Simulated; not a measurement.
# CrBTe3: a trial structure relaxed

Where does CrBTe3 go from the start given, cubic perovskite type (Pm-3m, No. 221)?

Method: DFT PBE, scalar-relativistic, plane waves, PAW.

**1. The structure to begin with**

The structure is cubic, space group Pm-3m (No. 221). Conventional cell: a = 4.803 Å, b = 4.803 Å, c = 4.803 Å, α = 90.00°, β = 90.00°, γ = 90.00°. Cr (site symmetry m-3m) has 12 Te at 3.40 Å in its first shell of neighbours. Around B (site symmetry m-3m) lie 6 Te at 2.40 Å. Around Te (site symmetry 4/mmm) lie 2 B at 2.40 Å and 4 Cr at 3.40 Å and 8 Te at 3.40 Å.

As a file:

```
CELL_PARAMETERS angstrom
4.80295 0.00000 0.00000
0.00000 4.80295 0.00000
0.00000 0.00000 4.80295
ATOMIC_POSITIONS crystal
Cr 0.00000 0.00000 0.00000
B 0.50000 0.50000 0.50000
Te 0.00000 0.50000 0.50000
Te 0.50000 0.00000 0.50000
Te 0.50000 0.50000 0.00000
```

**2. Probe: one point at the start**

input.yaml reads:

```yaml
crystal:
  lattice:
    - [4.8029499433, 0.0, 0.0]
    - [0.0, 4.8029499433, 0.0]
    - [0.0, 0.0, 4.8029499433]
  atoms:
    - { symbol: Cr, position: [0.0, 0.0, 0.0], spin: 3.0 }
    - { symbol: B, position: [0.5, 0.5, 0.5] }
    - { symbol: Te, position: [0.0, 0.5, 0.5] }
    - { symbol: Te, position: [0.5, 0.0, 0.5] }
    - { symbol: Te, position: [0.5, 0.5, 0.0] }
basis:
  ecutwfc: 420
kpoints:
  mp_grid: { grid: [4, 4, 4] }
hamiltonian:
  xc: pbe
scf:
  occupations: { method: gaussian, width: 0.1 }
  lower_state_search: "off"
output:
  forces: true
  stress: true
  eigenvalues: true
  populations: true
magnetization:
  spin_polarized: true
```

Launch:

```
$ dft run input.yaml --threads 1 --pin off --max-ram 2560MiB --backend cpu --events-out ev --progress --plain --runs-dir out
```

The log of the run, shortened:

```text
[...]
SCF converged after 13 iterations
Magnetization: 3.4782 μB (34.2391 up, 30.7609 down)
Absolute magnetization: 5.2260 μB (∫|ρ↑−ρ↓|, with the PAW one-centre terms)
Spin contamination: 0.7789 ħ² per cell (⟨S²⟩ above its minimum at these occupations)
Per-site moments (μB) at R_I (Å): [(4.149732897530385, 1.4009318707753768), (-0.025579381134059852, 0.9906084258056249), (-0.1261542067044688, 0.9906084258056249), (-0.12615420670446864, 0.9906084258056249), (-0.12615420670446917, 0.9906084258056249)]
Free energy (F): -24469.121677 eV
[...]
E sigma→0 (E₀):  -24469.110670 eV
Entropy (-TS):   -0.022012 eV (-4.402 meV/atom)
Fermi energy:    11.466344 eV
[...]
--- Forces (eV/Å), atoms counted from 1 ---
  atom   1  Cr    -0.00000000     0.00000000    -0.00000000
  atom   2  B      0.00000000    -0.00000000    -0.00000000
  atom   3  Te     0.00000000     0.00000000     0.00000000
  atom   4  Te     0.00000000    -0.00000000     0.00000000
  atom   5  Te     0.00000000    -0.00000000     0.00000000
[...]
--- Stress (GPa, compression-positive) ---
        2.856317       0.000000       0.000000
        0.000000       2.856317       0.000000
        0.000000       0.000000       2.856317
  P = ⅓ Tr σ = 2.8563 GPa (28.563 kbar)
--- Band table (eV; the first three rows and the last of 20) ---
[...]
--- Löwdin populations: 5 sites ---
  site symbol       q [e]    m [muB]
     0     Cr     13.5553     4.3858
     1      B      3.8436    -0.0281
     2     Te     15.7414    -0.3119
     3     Te     15.7414    -0.3119
     4     Te     15.7414    -0.3119
  spilling = 0.005799 (of n_electrons = 65.000000)
```

It took 12 s on 1 thread of Arm Neoverse V1, shared host; peak memory 0.42 GiB.

Site by site:

```csv
atom,moment in the atom's sphere (μB),Löwdin electrons
Cr1,4.15,13.56
B2,-0.03,3.84
Te3,-0.13,15.74
Te4,-0.13,15.74
Te5,-0.13,15.74
```

The Löwdin counts miss 0.38 of the 65 electrons, which the atomic orbitals do not span, so they are no charges.

The probe gives pressure 2.9 GPa, largest force 0.00 eV/Å, gap on this mesh none (metal). By this gap the next run takes a mesh of 8×8×8.

**3. Full relaxation**

input.yaml reads:

```yaml
crystal:
  lattice:
    - [4.8029499433, 0.0, 0.0]
    - [0.0, 4.8029499433, 0.0]
    - [0.0, 0.0, 4.8029499433]
  atoms:
    - { symbol: Cr, position: [0.0, 0.0, 0.0], spin: 4.56 }
    - { symbol: B, position: [0.5, 0.5, 0.5] }
    - { symbol: Te, position: [0.0, 0.5, 0.5], spin: -0.14 }
    - { symbol: Te, position: [0.5, 0.0, 0.5], spin: -0.14 }
    - { symbol: Te, position: [0.5, 0.5, 0.0], spin: -0.14 }
basis:
  ecutwfc: 420
kpoints:
  mp_grid: { grid: [8, 8, 8] }
hamiltonian:
  xc: pbe
scf:
  occupations: { method: gaussian, width: 0.1 }
output:
  forces: true
  stress: true
  eigenvalues: true
  populations: true
  write_density: true
  write_potential: true
  elf: true
  volumetric_format: npy
magnetization:
  spin_polarized: true
relax:
  adjacent_minimum: "off"
  f_tol: 0.01
  max_steps: 80
  cell: { stress_tol: 0.05 }
```

Launch:

```
$ dft run input.yaml --threads 1 --pin off --max-ram 2560MiB --backend cpu --events-out ev --progress --plain --runs-dir out
```

The log of the run:

```text
Warning: RAYON_NUM_THREADS=1 ignored (pool sized by the plan → 1); use --threads N
Engine: dft, aarch64-unknown-linux-gnu
Pseudopotentials: kind: paw
Pseudopotential: Cr, paw, valence charge 14, recommended cutoff 420 eV (normal), Cr.paw
Pseudopotential: B, paw, valence charge 3, recommended cutoff 420 eV (normal), B.paw
Pseudopotential: Te, paw, valence charge 16, recommended cutoff 420 eV (normal), Te.paw
Functional definition: PBE
  parameter kappa = 0.804
  parameter beta = 0.06672455060314922
  exchange = pbe_x(kappa = kappa, mu = beta*pi^2/3)
  correlation = pbe_c(beta = beta)
Crystal: 5 atoms, lattice volume = 110.796 Å³
Basis set: ecut = 420 eV, 2109 PW (Γ), exchange–correlation on 72×72×72 points (8 copies of the dense FFT grid, shifted against one another)
Bands: 42, of which v1, the nominal top of the filled ones, is band 33 counted from 1 (32 counted from 0)
Symmetry: 48 space group operations
Space group: Pm-3m (ITA 221), of the structure as read, at distance tolerance 4.8e-5 Å
Magnetic group: BNS 221.92 (UNI 1594), of the structure as read, at distance tolerance 4.8e-5 Å
k-points: 35 of 512
Non-local potential: Cr, projectors of the file, l = 0: 3, l = 1: 2, l = 2: 3, l = 3: 1
Non-local potential: B, projectors of the file, l = 0: 2, l = 1: 2, l = 2: 1
Non-local potential: Te, projectors of the file, l = 0: 2, l = 1: 2, l = 2: 2, l = 3: 2
PAW form: soft (Blöchl's): semilocal exchange-correlation on the pseudo side does not see the compensation charge
PAW one-centre angular grid: Cr, 590 points (default); XC on 64 Gauss nodes
PAW one-centre angular grid: B, 110 points (default); XC on 64 Gauss nodes
PAW one-centre angular grid: Te, 590 points (default); XC on 64 Gauss nodes
Initial density: superposition of atomic densities (chi_scale 0.1, normalization cell)
Starting moments: Σ|m| = 4.98 μB on 4 of 5 sites
Initial wavefunctions: pseudopotential atomic-orbital guess
Functional: x = pbe(κ = 0.804, μ = 0.2195149727645171), c = pbe(β = 0.06672455060314922)
SCF iter   1: F=—  HF=-24469.726808 eV  |F-HF|=—  |Δ(HF+E_count)|=         —  Δρ=3.17e-2 (↑3.17e-2 ↓2.00e-2)  dr2=6.03e0  dr2_m=7.90e-2  M=3.770 μB ∫|m|=4.531 μB  β_m=0.30  ethr=3.10e-3  ⟨swp⟩=6.8  Hψ=11648  notcnv=0
Mixer restart at iter 1: flushing history
preconditioner: auto → Kerker (q_TF=auto, 2.496 Å⁻¹)  [metal: Δε(μ)=0.006 eV  Ē_g=8.314 eV  σ=0.100 eV  W_gap=0.03  n_scr=26 (ndim 8)  ℏωp=18.3 eV  f_vac=0.000  D(μ)=4.31/eV (n_scr^D=32)]
spin=Collinear: Kerker preconditioning applied to the charge; magnetization (m = ρ↑ − ρ↓) channel mixes plain (no charge-response kernel on spin).
SCF iter   2: F=—  HF=-24469.422535 eV  |F-HF|=—  |Δ(HF+E_count)|=   3.04e-1  Δρ=1.48e-2 (↑1.48e-2 ↓1.31e-2)  dr2=2.31e0  dr2_m=3.98e-3  M=3.861 μB ∫|m|=4.612 μB  β_m=0.46  ethr=3.10e-3  ⟨swp⟩=2.5  Hψ=4253  notcnv=0  defer=161
SCF iter   3: F=—  HF=-24469.069064 eV  |F-HF|=—  |Δ(HF+E_count)|=   3.53e-1  Δρ=4.81e-3 (↑4.81e-3 ↓4.37e-3)  dr2=1.52e-1  dr2_m=5.20e-3  M=3.897 μB ∫|m|=4.730 μB  β_m=0.56  ethr=3.10e-3  ⟨swp⟩=2.9  Hψ=4216  notcnv=0  defer=162
SCF iter   4: F=—  HF=-24469.051537 eV  |F-HF|=—  |Δ(HF+E_count)|=         —  Δρ=4.56e-3 (↑4.56e-3 ↓2.25e-3)  dr2=1.96e-2  dr2_m=6.64e-3  M=3.914 μB ∫|m|=4.836 μB  β_m=0.56  ethr=2.33e-4  ⟨swp⟩=2.0  Hψ=4087  notcnv=0  defer=178
Mixer restart at iter 4: flushing history
SCF iter   5: F=—  HF=-24469.060521 eV  |F-HF|=—  |Δ(HF+E_count)|=   8.98e-3  Δρ=1.65e-3 (↑1.65e-3 ↓1.18e-3)  dr2=4.86e-3  dr2_m=9.03e-4  M=3.907 μB ∫|m|=4.848 μB  β_m=0.74  ethr=3.02e-5  ⟨swp⟩=2.0  Hψ=5540  notcnv=0  defer=179
SCF iter   6: F=—  HF=-24469.064201 eV  |F-HF|=—  |Δ(HF+E_count)|=   3.68e-3  Δρ=1.89e-3 (↑1.89e-3 ↓3.91e-4)  dr2=3.88e-3  dr2_m=8.71e-4  M=3.931 μB ∫|m|=4.877 μB  β_m=0.68  ethr=7.47e-6  ⟨swp⟩=2.0  Hψ=3488  notcnv=0  defer=180
SCF iter   7: F=—  HF=-24469.064906 eV  |F-HF|=—  |Δ(HF+E_count)|=   7.05e-4  Δρ=2.22e-4 (↑2.22e-4 ↓2.22e-4)  dr2=1.73e-4  dr2_m=1.52e-5  M=3.921 μB ∫|m|=4.877 μB  β_m=0.84  ethr=5.97e-6  ⟨swp⟩=2.0  Hψ=5391  notcnv=0  defer=180
SCF iter   8: F=—  HF=-24469.064956 eV  |F-HF|=—  |Δ(HF+E_count)|=   5.00e-5  Δρ=1.21e-4 (↑1.21e-4 ↓5.04e-5)  dr2=1.67e-5  dr2_m=4.01e-6  M=3.920 μB ∫|m|=4.877 μB  β_m=0.92  ethr=2.66e-7  ⟨swp⟩=2.0  Hψ=4564  notcnv=0  defer=180
SCF iter   9: F=—  HF=-24469.064963 eV  |F-HF|=—  |Δ(HF+E_count)|=   7.02e-6  Δρ=3.33e-5 (↑3.33e-5 ↓1.48e-5)  dr2=3.39e-6  dr2_m=1.99e-7  M=3.920 μB ∫|m|=4.879 μB  β_m=0.96  ethr=2.57e-8  ⟨swp⟩=2.0  Hψ=4202  notcnv=0  defer=180
SCF iter  10: F=—  HF=-24469.064963 eV  |F-HF|=—  |Δ(HF+E_count)|=   1.54e-7  Δρ=4.71e-6 (↑4.71e-6 ↓2.87e-6)  dr2=5.53e-8  dr2_m=5.65e-9  M=3.921 μB ∫|m|=4.880 μB  β_m=0.98  ethr=5.22e-9  ⟨swp⟩=2.0  Hψ=3443  notcnv=0  defer=180
SCF iter  11: F=-24469.064963 eV  HF=-24469.064963 eV  |F-HF|=3.58e-8  |Δ(HF+E_count)|=   1.40e-8  Δρ=4.05e-6 (↑4.05e-6 ↓1.35e-6)  dr2=3.90e-8  dr2_m=3.58e-9  M=3.921 μB ∫|m|=4.880 μB  ethr=8.51e-11  ⟨swp⟩=13.4  Hψ=19469  notcnv=0
SCF 1 converged in 11 iterations: F = -24469.064963 eV  dr2 = 3.90e-8
relax step   1: F+E_penalty+E_count = -24469.06496301 eV  Δ(F+E_penalty+E_count) = +0.000e0 eV  max|allowed force component| = 2.603e-29 eV/Å  Δτ_max = 0.0000 Å  P = +2.722 GPa  Ω = 110.796 Å³  (11 SCF iters, dr2 threshold 1.00e-7 eV, accepted)
[... 21 lines left out ...]
relax step   2: F+E_penalty+E_count = -24469.09589676 eV  Δ(F+E_penalty+E_count) = -3.093e-2 eV  max|allowed force component| = 1.031e-29 eV/Å  Δτ_max = 0.0000 Å  P = -1.023 GPa  Ω = 117.887 Å³  energy of the carried Pulay correction = -2.176e-3 eV  (10 SCF iters, dr2 threshold 5.00e-7 eV, accepted)
[... 14 lines left out ...]
relax step   3: F+E_penalty+E_count = -24469.10353147 eV  Δ(F+E_penalty+E_count) = -7.635e-3 eV  max|allowed force component| = 5.759e-30 eV/Å  Δτ_max = 0.0000 Å  P = -0.074 GPa  Ω = 115.861 Å³  energy of the carried Pulay correction = -1.568e-3 eV  (8 SCF iters, dr2 threshold 5.00e-7 eV, accepted)
[... 10 lines left out ...]
relax step   4: F+E_penalty+E_count = -24469.10361079 eV  Δ(F+E_penalty+E_count) = -7.932e-5 eV  max|allowed force component| = 2.737e-29 eV/Å  Δτ_max = 0.0000 Å  P = -0.002 GPa  Ω = 115.715 Å³  energy of the carried Pulay correction = -1.524e-3 eV  (5 SCF iters, dr2 threshold 1.37e-8 eV, accepted)
[... 15 lines left out ...]
relax step   5: F+E_penalty+E_count = -24469.10525824 eV  Δ(F+E_penalty+E_count) = -1.647e-3 eV  max|allowed force component| = 4.628e-30 eV/Å  Δτ_max = 0.0000 Å  P = +0.009 GPa  Ω = 115.715 Å³  stress off target by 8.78e-3 GPa  SCF on the basis re-selected at this cell (its energy is not comparable with the rows above)  (11 SCF iters)
basis re-selected at this cell: Δ(F+E_penalty+E_count) = -1.647e-3 eV, ΔP = +0.011 GPa vs the last step (what re-selecting the basis moved, of the pressure what is left beyond the Pulay correction that the steps carried, after the strain that the cell walked since its last selection, with what the two solves' SCF thresholds leave and, on support functions, any second-order correction that the steps lacked; it is no measure of the basis error at this ecutwfc). This SCF's stress stands 8.78e-3 GPa from its target on what of the cell is left free (relax.cell.stress_tol is 5.00e-2 GPa) and its largest allowed force component is 4.63e-30 eV/Å (relax.f_tol is 1.00e-2 eV/Å): within both
SCF converged after 11 iterations
Magnetization: 3.9257 μB (34.4629 up, 30.5371 down)
Absolute magnetization: 4.9678 μB (∫|ρ↑−ρ↓|, with the PAW one-centre terms)
Spin contamination: 0.5122 ħ² per cell (⟨S²⟩ above its minimum at these occupations)
Per-site moments (μB) at R_I (Å): [(4.2282778797731275, 1.4213636560376817), (-0.022559033204253117, 1.005055879716348), (-0.07321742973136633, 1.005055879716348), (-0.07321742973136591, 1.005055879716348), (-0.07321742973136693, 1.005055879716348)]
Free energy (F): -24469.105258 eV
Harris-Foulkes:  -24469.105258 eV  (|F-HF|=1.46e-11)
Internal energy: -24469.080415 eV  (E = F + TS)
E sigma→0 (E₀):  -24469.092836 eV
Entropy (-TS):   -0.024844 eV (-4.969 meV/atom)
Fermi energy:    10.668616 eV
--- Per-component energies (eV) ---
  E_band       = -942.863126
  E_kinetic    = 926.635592
  E_local      = -4994.566958  (includes V_loc(G=0)·N_el)
  E_nonlocal   = -830.947771
  E_hartree    = 2934.890922
  E_xc         = -540.256856
  E_vxc        = -522.816635  (∫ρ·V_xc dr)
  E_paw        = -15266.849966  (= ΣΔE_a)
  E_vpaw       = -1390.949296  (= ΣTr[D̂ρ^β])
  E_aug_tail   = -0.000103  (compensation charges beyond the density's cutoff)
  E_ewald      = -6697.985275
  E_smearing   = -0.024844  (= −TS)
  E_closure    = -0.000000  (closes the sum)
  Σ components = -24469.105258   (vs F -24469.105258, Δ=0.00e0)
--- Forces (eV/Å), atoms counted from 1 ---
  atom   1  Cr    -0.00000000    -0.00000000    -0.00000000
  atom   2  B      0.00000000    -0.00000000    -0.00000000
  atom   3  Te     0.00000000    -0.00000000     0.00000000
  atom   4  Te     0.00000000    -0.00000000     0.00000000
  atom   5  Te     0.00000000     0.00000000     0.00000000
  max |Σ_I F_I| component: 9.20e-30 eV/Å
--- Stress (GPa, compression-positive) ---
        0.008776      -0.000000      -0.000000
       -0.000000       0.008776      -0.000000
       -0.000000      -0.000000       0.008776
  P = ⅓ Tr σ = 0.0088 GPa (0.088 kbar)
--- Band table (eV; the first three rows and the last of 70) ---
  k-point 0 ↑: bands = ["-61.9492", "-33.3396", "-33.3396", "-33.3396", "-26.5053", "-26.4883", "-26.4883", "-26.4883", "-26.4788", "-26.4788", "-26.4486", "-26.4486", "-26.4486", "-26.4155", "-26.4155", "-26.4105", "-26.4105", "-26.4105", "-26.3958", "-3.3387", "0.6959", "0.6959", "4.5917", "4.5917", "4.5917", "6.6629", "9.4224", "9.4224", "9.4224", "9.4226", "9.4226", "9.9874", "9.9874", "9.9874", "10.0782", "10.0782", "10.0782", "11.8487", "15.6405", "15.6405", "15.6405", "15.9608"]
[... 3 lines left out ...]
--- Relaxed structure (4 steps of the walk, 4 accepted, 1 SCFs on fresh bases) ---
  F+E_penalty+E_count = -24469.10525824 eV   max|allowed force component| = 4.628e-30 eV/Å   (the final SCF, on the basis selected at the relaxed cell)
  cell:  # Å, volume = 115.7148 Å³
    - [4.872998204685324, -7.716258383957713e-34, -5.135813185032629e-34]
    - [-1.2852071568990343e-33, 4.872998204685324, 6.419766481290786e-35]
    - [-5.135813185032629e-34, 0.0, 4.872998204685324]
  atoms:
    - { symbol: Cr, position: [-1.7643514621944517e-34, -1.3470723167049386e-36, 9.189330532264818e-36] }
    - { symbol: B, position: [0.5, 0.5, 0.5] }
    - { symbol: Te, position: [3.742563707671975e-35, 0.5, 0.5] }
    - { symbol: Te, position: [0.5, 1.3679571587744835e-36, 0.5] }
    - { symbol: Te, position: [0.5, 0.5, -5.847755793260643e-36] }
--- Löwdin populations: 5 sites ---
  site symbol       q [e]    m [muB]
     0     Cr     13.5222     4.4552
     1      B      3.8311    -0.0246
     2     Te     15.7607    -0.1844
     3     Te     15.7607    -0.1844
     4     Te     15.7607    -0.1844
  spilling = 0.005607 (of n_electrons = 65.000000)
```

Wall time 2.8 min (1 thread of Arm Neoverse V1, shared host); peak memory 0.59 GiB.

Relaxation path:

```csv
step,energy from step 1 (eV/cell),largest force component (eV/Å),pressure (GPa),volume (Å³)
1,0.0000,0.0000,2.72,110.80
2,-0.0309,0.0000,-1.02,117.89
3,-0.0386,0.0000,-0.07,115.86
4,-0.0386,0.0000,0.00,115.71
5,-0.0403,0.0000,0.01,115.71
```

Step 1 is the start. Step 5 repeats the geometry before it on a plane-wave basis chosen anew for that cell, so its energy need not be comparable with the rows above.

|  | before | after | change |
| --- | --- | --- | --- |
| a (Å) | 4.803 | 4.873 | +1.5 % |
| b (Å) | 4.803 | 4.873 | +1.5 % |
| c (Å) | 4.803 | 4.873 | +1.5 % |
| volume (Å³/atom) | 22.16 | 23.14 | +4.4 % |
| shortest distance (Å) | 2.401 | 2.436 | +1.5 % |
| space group (0.01 Å) | Pm-3m | Pm-3m | same |

The run keeps the 48 symmetry operations of the start, so it could not have lowered the symmetry.

Per atom:

| atom | moment in the atom's sphere (μB) | Löwdin electrons |
| --- | --- | --- |
| Cr1 | 4.23 | 13.52 |
| B2 | -0.02 | 3.83 |
| Te3 | -0.07 | 15.76 |
| Te4 | -0.07 | 15.76 |
| Te5 | -0.07 | 15.76 |

The Löwdin counts miss 0.36 of the 65 electrons, which the atomic orbitals do not span, so they are no charges.

Density in a lattice plane of the grid's cell (edges 4.87 and 4.87 Å, at 0.500 of the third edge), which holds B and Te.

Ten even steps from '0' (0.04 e/Å³) to '9' (16.33 e/Å³):
```
000000000146764100000000
000000000023332000000000
000000000000100000000000
000000000000000000000000
000000000000000000000000
000000000000000000000000
100000000000000000000000
331000000000000000000013
864100000000000000000146
985200000000000000000258
864100000000000000000146
331000000000000000000013
100000000000000000000000
000000000000000000000000
000000000000000000000000
000000000000000000000000
000000000000100000000000
000000000023332000000000
000000000146764100000000
000000000258985200000000
```
Columns run along the first of these edges and rows up along the second, over one cell in 24 and 20 even steps from the bottom left corner. Atoms in the plane (fractional): B at (0.50, 0.50), Te at (0.00, 0.50), Te at (0.50, 1.00).

ELF in the same plane.

Ten even steps from '0' (0.01) to '9' (0.73):
```
011247876410001467874211
111235776532123567753211
433223566655555666532233
775422345666666654322457
887643234677877643234678
777764334689998643346777
556666556799999765566665
123566778987678987766532
001466789852125898766410
100356899840004899865300
001466789852125898766410
123566778987678987766532
556666556799999765566665
777764334689998643346777
887643234677877643234678
775422345666666654322457
433223566655555666532233
111235776532123567753211
011247876410001467874211
001257876310101367875210
```
Columns run along the first of these edges and rows up along the second, over one cell in 24 and 20 even steps from the bottom left corner. Atoms in the plane (fractional): B at (0.50, 0.50), Te at (0.00, 0.50), Te at (0.50, 1.00).

Both are smooth fields of the valence electrons: close to the nuclei they are not physical.

Spin density (up less down) in a lattice plane of the grid's cell (edges 4.87 and 4.87 Å, at 0.500 of the third edge), which holds B and Te.

Values in e/Å³, 12 rows by 12 columns:
```
 0.00  0.00 -0.01 -0.01 -0.02 -0.01  0.00 -0.01 -0.02 -0.01 -0.01  0.00
-0.01 -0.01 -0.01 -0.01 -0.01  0.00  0.00  0.00 -0.01 -0.01 -0.01 -0.01
-0.02 -0.01 -0.01  0.00  0.00  0.00  0.00  0.00  0.00  0.00 -0.01 -0.01
-0.02 -0.02 -0.01  0.00  0.00  0.00  0.00  0.00  0.00  0.00 -0.01 -0.02
-0.01 -0.01  0.00  0.00  0.00 -0.01 -0.01 -0.01  0.00  0.00  0.00 -0.01
-0.01  0.00  0.00  0.00  0.00 -0.01  0.00 -0.01  0.00  0.00  0.00  0.00
-0.01 -0.01  0.00  0.00  0.00 -0.01 -0.01 -0.01  0.00  0.00  0.00 -0.01
-0.02 -0.02 -0.01  0.00  0.00  0.00  0.00  0.00  0.00  0.00 -0.01 -0.02
-0.02 -0.01 -0.01  0.00  0.00  0.00  0.00  0.00  0.00  0.00 -0.01 -0.01
-0.01 -0.01 -0.01 -0.01 -0.01  0.00  0.00  0.00 -0.01 -0.01 -0.01 -0.01
 0.00  0.00 -0.01 -0.01 -0.02 -0.01  0.00 -0.01 -0.02 -0.01 -0.01  0.00
 0.00  0.00 -0.01 -0.02 -0.02 -0.01 -0.01 -0.01 -0.02 -0.02 -0.01  0.00
```
Columns run along the first of these edges and rows up along the second, over one cell in 12 and 12 even steps from the bottom left corner. Atoms in the plane (fractional): B at (0.50, 0.50), Te at (0.00, 0.50), Te at (0.50, 1.00).

The highest ELF values outside the cores: 0.73 on the B–Te line, 0.9 Å from B; 0.68 beside Te, off the lines to its neighbours, 1.3 Å from Te.

[end of part 1 of 2]
